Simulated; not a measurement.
# At (hcp): a single-point run

The task is a single-point run on At (hcp). The structure is shown as the input types it.

Program: an electronic-structure code. Level of theory: DFT r2SCAN, scalar-relativistic, plane waves, PAW. These are calculated values, not measurements.

1 further run of the same task is left out (set aside as unsound or not needed).

## Step 1: The system as given

It takes space group P6_3/mmc (No. 194, hexagonal). The conventional cell has a = 3.518 Å, b = 3.518 Å, c = 8.463 Å, α = 90.00°, β = 90.00°, γ = 120.00°. At (site symmetry -6m2) has 6 At at 3.52 Å as nearest neighbours.

The input asks for a charge of +10 e on the cell.

Structure file:

```
At
1.0
     3.51839    0.00000    0.00000
    -1.75920    3.04702    0.00000
     0.00000    0.00000    8.46318
At
2
Cartesian
  0.0000 2.0313 6.3474
  1.7592 1.0157 2.1158
```

## Step 2: The calculation

input.yaml reads:

```yaml
crystal:
  lattice:
    - [3.51839283797, 1.077350070808e-10, 0.0]
    - [-1.759196419079, 3.047017578122, 0.0]
    - [0.0, 0.0, 8.4631756096]
  atoms:
    - { symbol: At, position: [0.3333333333333, 0.6666666666667, 0.75] }
    - { symbol: At, position: [0.6666666666667, 0.3333333333333, 0.25] }
basis:
  ecutwfc: 600
  ecutrho_ratio: 5
kpoints:
  mp_grid: { grid: [14, 14, 6] }
hamiltonian:
  xc: r2scan
scf:
  occupations: { method: gaussian, width: 0.05 }
  max_iter: 100
output:
  forces: true
  stress: true
total_charge: 10
```

The run is started by

```bash
$ dft run input.yaml --threads 2 --pin off --max-ram 3072MiB --backend cpu --events-out ev --progress --plain --runs-dir out
```

What happens when this is run?

This run ends as converged, with warnings (cutoff below recommended). It gives a pressure of -30 GPa, which is large.

The suspect setting: total_charge is 10. The net charge is not the one intended, so the run treats another number of electrons.

To check: delete total_charge (the default then holds).

Time and hardware: of two timed runs behind this (inputs of 2 atoms), the shorter needed 43 s of wall time and the longer 2.4 min, on 2 threads of Arm Neoverse N1. Among them: r2SCAN single point, 2.4 min. The hosts were shared, so the times are rough. The program was a development build.
